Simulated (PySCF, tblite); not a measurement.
# C₃H₇BCl₂Ge: geometry, infrared bands and NMR shifts

What infrared bands and NMR shifts should C₃H₇BCl₂Ge (`Cl[B](Cl)[GeH2][CH]1CC1`) show?

Computed with tblite 0.8.0 and PySCF 2.14.0, with density-fitted response routines of our own, on a single molecule in the gas phase. Atoms count from 0, in the outputs and in this text.

**1. The starting structure**

14 atoms, charge 0, multiplicity 1; geometry from: force field or distance geometry start.

Bonds of the start (Å): Cl0–B1 1.84, B1–Cl2 1.88, B1–Ge3 2.00, Ge3–C4 1.93, C4–C5 1.49, C5–C6 1.53, C6–C4 1.50, Ge3–H7 1.57, Ge3–H8 1.55, C4–H9 1.12, C5–H10 1.12, C5–H11 1.12, C6–H12 1.10, C6–H13 1.12.

**2. Geometry optimisation with GFN2-xTB**

What the job is given:

```
{"job": {"kind": "relax", "xc": "GFN2-xTB", "basis": "xTB"}, "charge": 0, "multiplicity": 1}
Cl     2.160500     2.427000     0.602000
B      2.046300     0.591600     0.591500
Cl     3.290000    -0.282900     1.690600
Ge     1.099100    -0.421100    -0.854100
C     -0.795600    -0.598100    -0.531700
C     -1.281900    -0.385400     0.863300
C     -1.662100     0.587900    -0.250500
H      1.720500    -1.859000    -0.864700
H      1.375700     0.232500    -2.228900
H     -1.297700    -1.354300    -1.190700
H     -0.590800     0.060800     1.626500
H     -2.057800    -1.094600     1.237200
H     -1.261900     1.612100    -0.210500
H     -2.745000     0.482900    -0.502200
```

Run with:

```console
> OMP_NUM_THREADS=1 python probes_run.py task.json out
```

The driver reads the jobs from task.json and runs them one after another.

The program printed:

```text
step      E/eV     max force
  0    -605.39506    2.505
  1    -605.72233    1.777
  2    -605.97302    0.905
  3    -606.00398    0.590
  4    -606.03605    0.386
  5    -606.05404    0.331
  6    -606.06397    0.298
  7    -606.07163    0.206
  8    -606.07655    0.179
  9    -606.08045    0.179
 10    -606.08313    0.142
 11    -606.08528    0.134
 12    -606.08726    0.119
 13    -606.08928    0.125
 14    -606.09158    0.158
 15    -606.09414    0.175
 16    -606.09632    0.148
 17    -606.09781    0.110
 18    -606.09903    0.094
 19    -606.10036    0.107
 20    -606.10174    0.121
 21    -606.10292    0.107
 22    -606.10381    0.076
 23    -606.10465    0.073
 24    -606.10565    0.088
 25    -606.10672    0.103
 26    -606.10760    0.084
 27    -606.10818    0.053
 28    -606.10860    0.064
 29    -606.10904    0.069
 30    -606.10959    0.057
 31    -606.11026    0.066
 32    -606.11094    0.061
 33    -606.11147    0.054
 34    -606.11187    0.050
 35    -606.11224    0.048
 36    -606.11264    0.047
 37    -606.11303    0.050
 38    -606.11336    0.044
 39    -606.11362    0.042
 40    -606.11384    0.035
 41    -606.11401    0.035
 42    -606.11413    0.031
 43    -606.11424    0.024
 44    -606.11436    0.034
 45    -606.11450    0.035
 46    -606.11464    0.030
 47    -606.11477    0.029
 48    -606.11492    0.031
 49    -606.11510    0.035
 50    -606.11525    0.033
 51    -606.11536    0.024
 52    -606.11545    0.023
 53    -606.11558    0.033
 54    -606.11579    0.043
 55    -606.11602    0.039
 56    -606.11621    0.026
 57    -606.11631    0.025
 58    -606.11640    0.023
 59    -606.11652    0.030
 60    -606.11664    0.028
 61    -606.11672    0.019
 62    -606.11675    0.014
 63    -606.11676    0.013
 64    -606.11679    0.017
 65    -606.11684    0.027
 66    -606.11689    0.031
 67    -606.11695    0.022
 68    -606.11700    0.017
 69    -606.11704    0.019
 70    -606.11710    0.022
 71    -606.11715    0.021
 72    -606.11720    0.017
 73    -606.11724    0.018
 74    -606.11728    0.022
 75    -606.11733    0.032
 76    -606.11738    0.028
 77    -606.11741    0.012
 78    -606.11743    0.008
```

Step by step: (not every step is listed)

```
step  energy from step 0 (eV)  largest force (eV/Å)
   0                   0.0000                2.5050
   1                  -0.3273                1.7771
   2                  -0.5780                0.9055
   3                  -0.6089                0.5899
   4                  -0.6410                0.3865
   5                  -0.6590                0.3308
   6                  -0.6689                0.2975
   7                  -0.6766                0.2055
   8                  -0.6815                0.1794
  14                  -0.6965                0.1580
  20                  -0.7067                0.1211
  26                  -0.7125                0.0841
  32                  -0.7159                0.0605
  38                  -0.7183                0.0437
  44                  -0.7193                0.0339
  50                  -0.7202                0.0333
  56                  -0.7212                0.0257
  62                  -0.7217                0.0144
  68                  -0.7219                0.0168
  73                  -0.7222                0.0181
  74                  -0.7222                0.0225
  75                  -0.7223                0.0315
  76                  -0.7223                0.0276
  77                  -0.7224                0.0122
  78                  -0.7224                0.0081
```

Close pairs (by a distance rule), those that changed most:

```
  bond  before (Å)  after (Å)  change (Å)
B1–Cl2       1.876      1.708      -0.168
Cl0–B1       1.839      1.709      -0.130
Ge3–H7       1.566      1.501      -0.065
Ge3–H8       1.547      1.503      -0.044
C5–H10       1.122      1.082      -0.040
 C4–H9       1.122      1.083      -0.039
 C5–C6       1.527      1.490      -0.037
C6–H13       1.117      1.080      -0.037
```

The final coordinates are the input of the step that follows.

**3. Harmonic vibrations with GFN2-xTB**

What the job is given:

```
{"job": {"kind": "ir", "xc": "GFN2-xTB", "basis": "xTB"}, "charge": 0, "multiplicity": 1}
Cl     1.852627     2.335375     0.608609
B      2.076999     0.643341     0.532292
Cl     3.020882    -0.106568     1.742064
Ge     1.155625    -0.460737    -0.901577
C     -0.764779    -0.625466    -0.515193
C     -1.267478    -0.396776     0.882241
C     -1.554102     0.607936    -0.180488
H      1.724222    -1.844558    -1.027748
H      1.279002     0.125381    -2.279824
H     -1.290413    -1.379990    -1.086987
H     -0.553096    -0.132885     1.651123
H     -2.079830    -1.009200     1.244284
H     -1.036035     1.555956    -0.137273
H     -2.564302     0.687717    -0.553689
```

The program printed:

```text
mode    cm-1     km/mol
  1      14.4      0.03
  2      45.9      0.03
  3      57.5      0.37
  4     112.4      1.73
  5     190.6      6.13
  6     212.7      0.71
  7     236.1      5.27
  8     348.9      2.38
  9     354.9      6.58
 10     416.2     39.39
 11     529.4      6.41
 12     633.5      0.48
 13     668.8    228.59
 14     759.0     53.08
 15     787.7     20.78
 16     808.5      9.88
 17     838.5     13.06
 18     861.2    194.36
 19     960.6      0.15
 20     987.2      7.45
 21    1014.1     15.43
 22    1065.8      1.05
 23    1073.2      0.17
 24    1101.2      0.51
 25    1153.5      0.80
 26    1218.9     22.07
 27    1322.2      3.08
 28    1444.2      1.13
 29    1485.4      3.07
 30    1978.3    278.99
 31    2028.9    459.74
 32    3027.2     24.54
 33    3051.1     28.90
 34    3066.6     21.15
 35    3082.6     19.05
 36    3094.1     71.08
```

Which atoms move in the most intense modes:

```
cm⁻¹  km/mol                                atoms
 416    39.4  H7 32 %, H8 31 %, Ge3 12 %, B1 10 %
 669   228.6                     H7 46 %, H8 42 %
 759    53.1                              B1 78 %
 861   194.4                     H7 49 %, H8 48 %
1978   279.0                     H8 62 %, H7 37 %
2029   459.7                     H7 61 %, H8 37 %
3051    28.9                             H10 87 %
3094    71.1                   H11 43 %, H13 39 %
```

**4. Nuclear shieldings: PBE0/pcSseg-1**

Settings changed since step 3:

```diff
@@ -1,2 +1,2 @@
-{"job": {"kind": "ir", "xc": "GFN2-xTB", "basis": "xTB"}, "charge": 0, "multiplicity": 1}
+{"job": {"kind": "nmr", "xc": "PBE0", "basis": "pcSseg-1"}, "charge": 0, "multiplicity": 1}
 Cl     1.852627     2.335375     0.608609
```

Method: GIAO PBE0/pcSseg-1 NMR shielding, non-relativistic, gas phase.

The program printed:

```text
coarse grid: 58072 points
cycle   1  E = -3139.7327041783  dE =  2.862e-01  |g| = 8.909e-01  |ddm| = 3.532e+00
cycle   2  E = -3139.6930846341  dE =  3.962e-02  |g| = 9.350e-01  |ddm| = 1.001e+00
cycle   3  E = -3139.8003846135  dE = -1.073e-01  |g| = 1.148e-01  |ddm| = 6.844e-01
cycle   4  E = -3139.8032077946  dE = -2.823e-03  |g| = 4.571e-02  |ddm| = 1.402e-01
cycle   5  E = -3139.8037038532  dE = -4.961e-04  |g| = 6.672e-03  |ddm| = 4.352e-02
cycle   6  E = -3139.8037139039  dE = -1.005e-05  |g| = 1.669e-03  |ddm| = 8.648e-03
cycle   7  E = -3139.8037145196  dE = -6.157e-07  |g| = 5.152e-04  |ddm| = 1.769e-03
final grid: 118968 points
cycle   8  E = -3139.8037065314  dE = -2.785e-08  |g| = 6.195e-04  |ddm| = 2.034e-03
cycle   9  E = -3139.8037064944  dE =  3.701e-08  |g| = 7.672e-04  |ddm| = 9.768e-04
cycle  10  E = -3139.8037066065  dE = -1.121e-07  |g| = 3.463e-05  |ddm| = 5.322e-04
cycle  11  E = -3139.8037066067  dE = -2.856e-10  |g| = 1.250e-05  |ddm| = 4.755e-05
converged SCF energy = -3139.8037066067

GIAO shielding tensors (ppm)
atom      isotropic    diamagn.    paramagn.     s11        s22        s33       span
  0 Cl     545.624    1147.841    -602.217    139.779    601.786    895.305    755.526
  1 B       24.098     192.724    -168.626    -48.976     24.426     96.845    145.821
  2 Cl     535.903    1147.160    -611.258    133.442    594.411    879.855    746.413
  3 Ge    1542.438    2753.424   -1210.986   1503.002   1522.512   1601.798     98.795
  4 C      190.861     253.013     -62.152    162.821    178.573    231.188     68.367
  5 C      180.741     251.602     -70.861    148.257    175.616    218.351     70.094
  6 C      183.814     251.953     -68.140    155.003    176.801    219.636     64.633
  7 H       27.799      29.007      -1.208     21.314     22.618     39.464     18.149
  8 H       27.772      28.716      -0.944     21.778     22.197     39.341     17.564
  9 H       31.706      31.585       0.121     23.695     27.615     43.808     20.113
 10 H       31.763      31.750       0.014     24.357     30.895     40.038     15.681
 11 H       30.970      30.266       0.704     24.660     26.140     42.109     17.449
 12 H       31.242      31.609      -0.368     23.399     30.127     40.198     16.799
 13 H       30.995      30.295       0.700     24.508     26.259     42.219     17.711
```

It took 88 s on 1 thread of Intel Xeon at 2.50GHz, shared host; peak memory 0.99 GiB.

The references, computed at this level on geometries of the same kind, shield at (ppm): 1H TMS 31.72, 13C TMS 186.9, 11B BF3·OEt2 100.1, 73Ge GeMe4 1331, 35Cl HCl 950. Their shielding less the atom's gives the shift. The references are single molecules in the gas phase. Atoms listed in one row are averaged.

```
   atoms                               environment  σ (ppm)  δ (ppm)
  C5, C6                three-membered-ring carbon    182.3      4.6
      C4                three-membered-ring carbon    190.9     -3.9
  H7, H8    hydrogen on a germanium bonded to C, B    27.79     3.93
H11, H13  hydrogen on a three-membered-ring carbon    30.98     0.73
H10, H12  hydrogen on a three-membered-ring carbon    31.50     0.21
      H9  hydrogen on a three-membered-ring carbon    31.71     0.01
Cl0, Cl2                      chlorine bonded to B      541      409
      B1                  boron bonded to 2 Cl, Ge     24.1     76.0
     Ge3             germanium bonded to C, B, 2 H     1542     -211
```

Charges from the same density, by scheme (e):

```
   atoms  Mulliken    IAO  Hirshfeld  ESP fit
Cl0, Cl2     -0.13   0.00      -0.03    -0.08
      B1      0.16  -0.11       0.08     0.16
     Ge3      0.36   0.49       0.24     0.22
      C4     -0.53  -0.36      -0.12    -0.29
  C5, C6     -0.19  -0.28      -0.09    -0.29
```

Mayer bond orders: Cl0–B1 1.18, B1–Cl2 1.18, B1–Ge3 0.90, Ge3–C4 0.87, C4–C5 0.93, C5–C6 0.98, C6–C4 0.93.

Ring of atoms C4, C5, C6: NICS(0) -44.8, NICS(1) -8.6, NICS(1)zz -25.6 ppm (means of both faces).

In rings of three or four atoms NICS is ruled by the nearby σ bonds, so it says little on aromaticity.

**5. What came out**

| quantity | value |
| --- | --- |
| strongest single infrared mode (GFN2-xTB) | 2029 cm⁻¹, 460 km/mol |
| zero-point energy (GFN2-xTB) | 57.2 kcal/mol |
| 13C shifts against TMS (PBE0/pcSseg-1, means over atoms taken as alike) | 4.6, -3.9 ppm |
| 1H shifts against TMS (PBE0/pcSseg-1, means over atoms taken as alike) | 3.93, 0.73, 0.21, 0.01 ppm |
| 35Cl shifts against HCl (PBE0/pcSseg-1, means over atoms taken as alike) | 409 ppm |
| 11B shifts against BF3·OEt2 (PBE0/pcSseg-1) | 76.0 ppm |
| 73Ge shifts against GeMe4 (PBE0/pcSseg-1) | -211 ppm |

**Reading.** Over 78 steps the energy fell by 0.722 eV; of the close pairs, B1–Cl2 changed most, 1.876 to 1.708 Å. All 36 modes are real, so the xTB geometry is a minimum. The strongest single mode, at 2029 cm⁻¹, moves mainly H7 and H8. Unscaled tight-binding wavenumbers are off by several per cent, some by more. Its intensities can rank the bands wrongly. At PBE0/pcSseg-1: Shielding is most anisotropic at Cl0, Cl2 (span 751 ppm, paramagnetic term -607 ppm). Spin-orbit coupling is left out, which matters for shieldings and couplings at and beside the heavy atoms.
